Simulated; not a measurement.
# Sr8I8F7: the cost of one run

Program: an electronic-structure code. Level of theory: DFT PBE+D3(BJ), scalar-relativistic, plane waves, PAW. These are calculated values, not measurements.

2 further runs of the same task are left out: 1 that didn't finish, 1 set aside as unsound or not needed.

## 1. The starting structure

The structure is tetragonal, space group P-4m2 (No. 115). Conventional cell: a = 8.485 Å, b = 8.485 Å, c = 8.758 Å, α = 90.00°, β = 90.00°, γ = 90.00°. Around Sr (site symmetry m) lie 3 F at 2.52 Å and 4 I at 3.40 Å. Around Sr (site symmetry m) lie 4 F at 2.52 Å and 4 I at 3.40 Å. I (site symmetry m) has 4 Sr at 3.40 Å as nearest neighbours. Around F (site symmetry 2mm) lie 4 Sr at 2.52 Å. F (site symmetry -4m2) has 4 Sr at 2.52 Å as nearest neighbours. F (site symmetry 2) has 4 Sr at 2.52 Å as nearest neighbours.

The input asks for a charge of +1 e on the cell.

Coordinates:

```cif
data_structure
_symmetry_space_group_name_H-M 'P-4m2'
_symmetry_Int_Tables_number 115
_cell_length_a 8.4846
_cell_length_b 8.4846
_cell_length_c 8.7576
_cell_angle_alpha 90.000
_cell_angle_beta 90.000
_cell_angle_gamma 90.000
_cell_volume 630.45
loop_
_atom_site_label
_atom_site_type_symbol
_atom_site_symmetry_multiplicity
_atom_site_Wyckoff_symbol
_atom_site_fract_x
_atom_site_fract_y
_atom_site_fract_z
_atom_site_occupancy
Sr1 Sr 4 j 0.00000 0.75000 0.15434 1
Sr2 Sr 4 k 0.50000 0.75000 0.15434 1
I1 I 4 j 0.00000 0.25000 0.66250 1
I2 I 4 k 0.50000 0.25000 0.66250 1
F1 F 2 g 0.00000 0.50000 0.00000 1
F2 F 1 b 0.50000 0.50000 0.00000 1
F3 F 4 h 0.25000 0.75000 0.00000 1
```

It goes back to an entry of the Materials Project, which need not be the stable form.

It is built from the cell relaxed beforehand with the same method (26.27 Å³/atom).

## 2. Setting up the jump

The supercell lacks one F atom, at fractional position (0.250, 0.250, 0.000), and holds 23 atoms and a charge of +1 e on a uniform background. Atom 20 (F), 3.00 Å away, is to jump into the empty site. The cell is fixed.

## 3. Relaxing around the vacancy

The input, input.yaml:

```yaml
crystal:
  lattice:
    - [0.0, 8.4846279483, 0.0]
    - [8.4846279483, 0.0, 0.0]
    - [0.0, 0.0, -8.7576056125]
  atoms:
    - { symbol: Sr, position: [0.0, 0.25, 0.8456606646] }
    - { symbol: Sr, position: [0.5, 0.25, 0.8456606646] }
    - { symbol: Sr, position: [0.0, 0.75, 0.8456606646] }
    - { symbol: Sr, position: [0.5, 0.75, 0.8456606646] }
    - { symbol: Sr, position: [0.25, 0.5, 0.1543393354] }
    - { symbol: Sr, position: [0.75, 0.5, 0.1543393354] }
    - { symbol: Sr, position: [0.25, 0.0, 0.1543393354] }
    - { symbol: Sr, position: [0.75, 0.0, 0.1543393354] }
    - { symbol: I, position: [0.5, 0.25, 0.337496301] }
    - { symbol: I, position: [0.0, 0.25, 0.337496301] }
    - { symbol: I, position: [0.5, 0.75, 0.337496301] }
    - { symbol: I, position: [0.0, 0.75, 0.337496301] }
    - { symbol: I, position: [0.25, 0.0, 0.662503699] }
    - { symbol: I, position: [0.75, 0.0, 0.662503699] }
    - { symbol: I, position: [0.25, 0.5, 0.662503699] }
    - { symbol: I, position: [0.75, 0.5, 0.662503699] }
    - { symbol: F, position: [0.75, 0.25, 1.0] }
    - { symbol: F, position: [0.25, 0.75, 1.0] }
    - { symbol: F, position: [0.75, 0.75, 1.0] }
    - { symbol: F, position: [0.0, 0.5, 1.0] }
    - { symbol: F, position: [0.5, 0.5, 1.0] }
    - { symbol: F, position: [0.0, 0.0, 1.0] }
    - { symbol: F, position: [0.5, 0.0, 1.0] }
total_charge: 1
basis:
  ecutwfc: 420
kpoints:
  mp_grid: { grid: [2, 2, 2] }
hamiltonian:
  xc: pbe
  dispersion: d3bj
scf:
  occupations: { method: gaussian, width: 0.05 }
output:
  forces: true
  stress: true
  eigenvalues: true
  write_density: true
  write_potential: true
  elf: true
  volumetric_format: npy
relax:
  adjacent_minimum: "off"
  f_tol: 0.02
  max_steps: 50
```

Launch:

```
$ dft run input.yaml --threads 4 --pin off --max-ram 9216MiB --backend cpu --events-out ev --progress --plain --runs-dir out
```

**Question.** How long does this run take on 4 threads of Arm Neoverse V2, shared host, and how much memory does it need?

About 81 s, with a peak of 2.1 GiB.
